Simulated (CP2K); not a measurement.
# ZrCl4 (zirconium tetrachloride) at PBE/TZV2P-MOLOPT-PBE-GTH (core potential)

What is the energy change on altering one bond length of ZrCl4 (zirconium tetrachloride) at PBE/TZV2P-MOLOPT-PBE-GTH (core potential)? 

Program for the calculation: CP2K 2026.2.

1 further run of the same task is left out (set aside as unsound or not needed).

### Step 1. The molecule

The species is ZrCl4 (5 atoms), meant as a singlet with charge 0. SMILES: `Cl[Zr](Cl)(Cl)Cl`. The shape is that of a PBE0-D4/def2-TZVP optimisation.

Bond lengths: Cl1–Zr2 2.316 Å, Zr2–Cl3 2.316 Å, Zr2–Cl4 2.316 Å, Zr2–Cl5 2.316 Å. Angles: Cl1–Zr2–Cl3 109.5°, Cl1–Zr2–Cl4 109.5°, Cl1–Zr2–Cl5 109.5°, Cl3–Zr2–Cl4 109.5°, Cl3–Zr2–Cl5 109.5°, Cl4–Zr2–Cl5 109.5°.

### Step 2. The energy at PBE/TZV2P-MOLOPT-PBE-GTH (core potential)

job.inp

```
&FORCE_EVAL
   METHOD QUICKSTEP
   &DFT
      BASIS_SET_FILE_NAME BASIS_MOLOPT_UZH
      POTENTIAL_FILE_NAME POTENTIAL_UZH
      &QS
         METHOD GPW
         EPS_DEFAULT 1.0E-10
      &END QS
      &MGRID
         CUTOFF 400
         REL_CUTOFF 50
         NGRIDS 4
      &END MGRID
      &POISSON
         PERIODIC NONE
         POISSON_SOLVER MULTIPOLE
      &END POISSON
      &SCF
         SCF_GUESS ATOMIC
         EPS_SCF 1.0E-06
         MAX_SCF 40
         &OT
            MINIMIZER DIIS
            PRECONDITIONER FULL_ALL
         &END OT
         &OUTER_SCF
            EPS_SCF 1.0E-06
            MAX_SCF 10
         &END OUTER_SCF
      &END SCF
      &XC
         &XC_FUNCTIONAL PBE
         &END XC_FUNCTIONAL
      &END XC
      &PRINT
         &MOMENTS
            PERIODIC F
            REFERENCE COM
            MAX_MOMENT 1
         &END MOMENTS
         &MO_CUBES
            NLUMO 5
            NHOMO -1
            WRITE_CUBE F
         &END MO_CUBES
         &HIRSHFELD OFF
         &END HIRSHFELD
      &END PRINT
   &END DFT
   &SUBSYS
      &CELL
         ABC 10.6 10.7 10.2
         PERIODIC NONE
      &END CELL
      &COORD
         UNIT bohr
         Cl    -0.2078132    -0.4361488     4.3497905
         Zr     0.0000378     0.0000000    -0.0000378
         Cl     2.9203828    -2.8331152    -1.6124277
         Cl    -3.9339374    -0.8127334    -1.7371496
         Cl     1.2212922     4.0820163    -1.0001753
      &END COORD
      &TOPOLOGY
         &CENTER_COORDINATES
         &END CENTER_COORDINATES
      &END TOPOLOGY
      &KIND Cl
         BASIS_SET TZV2P-MOLOPT-PBE-GTH-q7
         POTENTIAL GTH-PBE-q7
      &END KIND
      &KIND Zr
         BASIS_SET TZV2P-MOLOPT-PBE-GTH-q12
         POTENTIAL GTH-PBE-q12
      &END KIND
   &END SUBSYS
&END FORCE_EVAL

&GLOBAL
   PROJECT_NAME job
   RUN_TYPE ENERGY
   PRINT_LEVEL MEDIUM
&END GLOBAL
```

The run is started by

```console
$ OMP_NUM_THREADS=1 cp2k.psmp -i job.inp -o job.out
```

Output:

```text
CP2K| version string:                                       CP2K version 2026.2
[...]
 GLOBAL| Method name                                                        CP2K
[...]
 GLOBAL| Run type                                                         ENERGY
[...]
 DFT| Spin restricted Kohn-Sham (RKS) calculation                            RKS
 DFT| Multiplicity                                                             1
[...]
 DFT| Charge                                                                   0
[...]
 FUNCTIONAL| PBE:
 QS| Method:                                                                 GPW
[...]
 QS| Density cutoff [a.u.]:                                                200.0
[...]
 QS| Relative density cutoff [a.u.]:                                        25.0
[...]
                             - Atoms:                                          5
[...]
                             - Spherical basis functions:                    158
[...]
 Number of electrons:                                                         40
[...]
     1 OT DIIS     0.15E+00    2.3     0.12028681      -104.2036535491 -1.04E+02
[...]
     7 OT DIIS     0.15E+00    2.2     0.00000047      -106.8403370820 -9.33E-10
  *** SCF run converged in     7 steps ***
[...]
  Overlap energy of the core charge distribution:               0.00000000026591
  Self energy of the core charge distribution:               -219.97696489061690
  Core Hamiltonian energy:                                     49.81241189583666
  Hartree energy:                                              80.85050889291749
  Exchange-correlation energy:                                -17.52629298040869
  Total energy:                                              -106.84033708200553
[...]
                     Mulliken Population Analysis
 #  Atom  Element  Kind  Atomic population                           Net charge
       1     Cl       1          7.359947                             -0.359947
       2     Zr       2         10.554965                              1.445035
       3     Cl       1          7.362829                             -0.362829
       4     Cl       1          7.361340                             -0.361340
       5     Cl       1          7.360919                             -0.360919
 # Total charge                             40.000000                  0.000000
[...]
  Dipole moment [Debye]
    X= -0.1097043E-01 Y=  0.1387983E-01 Z=  0.2153014E-01  Total=      0.0278666
[...]
 HOMO - LUMO gap [eV] :    4.926247
 ENERGY| Total FORCE_EVAL ( QS ) energy [hartree]           -106.840337082005533
[...]
```

Wall time 95 s (1 thread of Arm Neoverse V1, shared host); peak memory 0.87 GiB.

### Step 3. The distorted shape at the same level

molecule.xyz

```xyz
5

Cl     0.202322    -0.166283     2.439708
Zr     0.312312     0.064517     0.137878
Cl     1.857692    -1.434703    -0.715362
Cl    -2.081750    -0.430080    -0.919260
Cl     0.958572     2.224627    -0.391372
```

calc.inp

```
&GLOBAL
    PROJECT_NAME calc
    RUN_TYPE ENERGY
    PRINT_LEVEL MEDIUM
&END GLOBAL
&FORCE_EVAL
    METHOD QUICKSTEP
    &DFT
        BASIS_SET_FILE_NAME BASIS_MOLOPT_UZH
        POTENTIAL_FILE_NAME POTENTIAL_UZH
        CHARGE 0
        MULTIPLICITY 1
        ! Quickstep
        &QS
            METHOD GPW
            EPS_DEFAULT 1.0E-10
        &END QS
        &MGRID
            CUTOFF 400
            REL_CUTOFF 50
            NGRIDS 4
        &END MGRID
        &POISSON
            PERIODIC NONE
            POISSON_SOLVER MULTIPOLE
        &END POISSON
        ! self-consistent field
        &SCF
            SCF_GUESS ATOMIC
            EPS_SCF 1.0E-06
            MAX_SCF 30
            &OT ON
                MINIMIZER DIIS
                PRECONDITIONER FULL_ALL
            &END OT
            &OUTER_SCF
                EPS_SCF 1.0E-06
                MAX_SCF 10
            &END OUTER_SCF
        &END SCF
        &XC
            &XC_FUNCTIONAL PBE
            &END XC_FUNCTIONAL
        &END XC
        &PRINT
            &MOMENTS
                PERIODIC F
                REFERENCE COM
                MAX_MOMENT 1
            &END MOMENTS
            &MO_CUBES
                NLUMO 1
                NHOMO -1
                WRITE_CUBE F
            &END MO_CUBES
            &HIRSHFELD OFF
            &END HIRSHFELD
        &END PRINT
    &END DFT
    ! atoms, cell and kinds
    &SUBSYS
        &CELL
            ABC [angstrom] 10.9 10.7 10.4
            PERIODIC NONE
        &END CELL
        &TOPOLOGY
            COORD_FILE_NAME molecule.xyz
            COORD_FILE_FORMAT XYZ
            &CENTER_COORDINATES
            &END CENTER_COORDINATES
        &END TOPOLOGY
        &KIND Cl
            BASIS_SET TZV2P-MOLOPT-PBE-GTH-q7
            POTENTIAL GTH-PBE-q7
        &END KIND
        &KIND Zr
            BASIS_SET TZV2P-MOLOPT-PBE-GTH-q12
            POTENTIAL GTH-PBE-q12
        &END KIND
    &END SUBSYS
&END FORCE_EVAL
```

The run is started by

```console
$ OMP_NUM_THREADS=1 cp2k.psmp calc.inp > calc.out
```

Output:

```text
CP2K| version string:                                       CP2K version 2026.2
[...]
 GLOBAL| Method name                                                        CP2K
[...]
 GLOBAL| Run type                                                         ENERGY
[...]
 DFT| Spin restricted Kohn-Sham (RKS) calculation                            RKS
 DFT| Multiplicity                                                             1
[...]
 DFT| Charge                                                                   0
[...]
 FUNCTIONAL| PBE:
 QS| Method:                                                                 GPW
[...]
 QS| Density cutoff [a.u.]:                                                200.0
[...]
 QS| Relative density cutoff [a.u.]:                                        25.0
[...]
                             - Atoms:                                          5
[...]
                             - Spherical basis functions:                    158
[...]
 Number of electrons:                                                         40
[...]
     1 OT DIIS     0.15E+00    1.8     0.11286930      -104.1443638332 -1.04E+02
[...]
     6 OT DIIS     0.15E+00    2.1     0.00000045      -106.8210040412 -4.48E-10
  *** SCF run converged in     6 steps ***
[...]
  Overlap energy of the core charge distribution:               0.00000000019943
  Self energy of the core charge distribution:               -219.97696489061690
  Core Hamiltonian energy:                                     49.59210789619209
  Hartree energy:                                              81.01937424777293
  Exchange-correlation energy:                                -17.45552129470339
  Total energy:                                              -106.82100404115583
[...]
                     Mulliken Population Analysis
 #  Atom  Element  Kind  Atomic population                           Net charge
       1     Cl       1          7.334331                             -0.334331
       2     Zr       2         10.587350                              1.412650
       3     Cl       1          7.337432                             -0.337432
       4     Cl       1          7.404814                             -0.404814
       5     Cl       1          7.336072                             -0.336072
 # Total charge                             40.000000                  0.000000
[...]
  Dipole moment [Debye]
    X=  0.1753680E+01 Y=  0.3828600E+00 Z=  0.8067411E+00  Total=      1.9679447
[...]
 HOMO - LUMO gap [eV] :    3.720214
 ENERGY| Total FORCE_EVAL ( QS ) energy [hartree]           -106.821004041155831
[...]
```

Wall time 73 s (1 thread of Arm Neoverse V1, shared host); peak memory 0.91 GiB.

### Step 4. Summary of results

At PBE/TZV2P-MOLOPT-PBE-GTH (core potential):

| quantity | value |
| --- | --- |
| first shape: total energy | -106.84034 Eh |
| first shape: dipole moment | 0.03 D |
| first shape: HOMO energy | -8.32 eV |
| first shape: LUMO energy | -3.39 eV |
| first shape: HOMO–LUMO gap | 4.93 eV |
| distorted shape: total energy | -106.82100 Eh |
| distorted shape: dipole moment | 1.97 D |
| distorted shape: HOMO energy | -7.60 eV |
| distorted shape: LUMO energy | -3.88 eV |
| distorted shape: HOMO–LUMO gap | 3.72 eV |
| energy change with the Zr2–Cl4 bond stretched from 2.316 to 2.663 Å | 0.526 eV |

In words: With the Zr2–Cl4 bond stretched from 2.316 to 2.663 Å the energy rises by 0.53 eV (12.1 kcal/mol). The first shape isn't relaxed at this level, so the change isn't measured from a minimum.
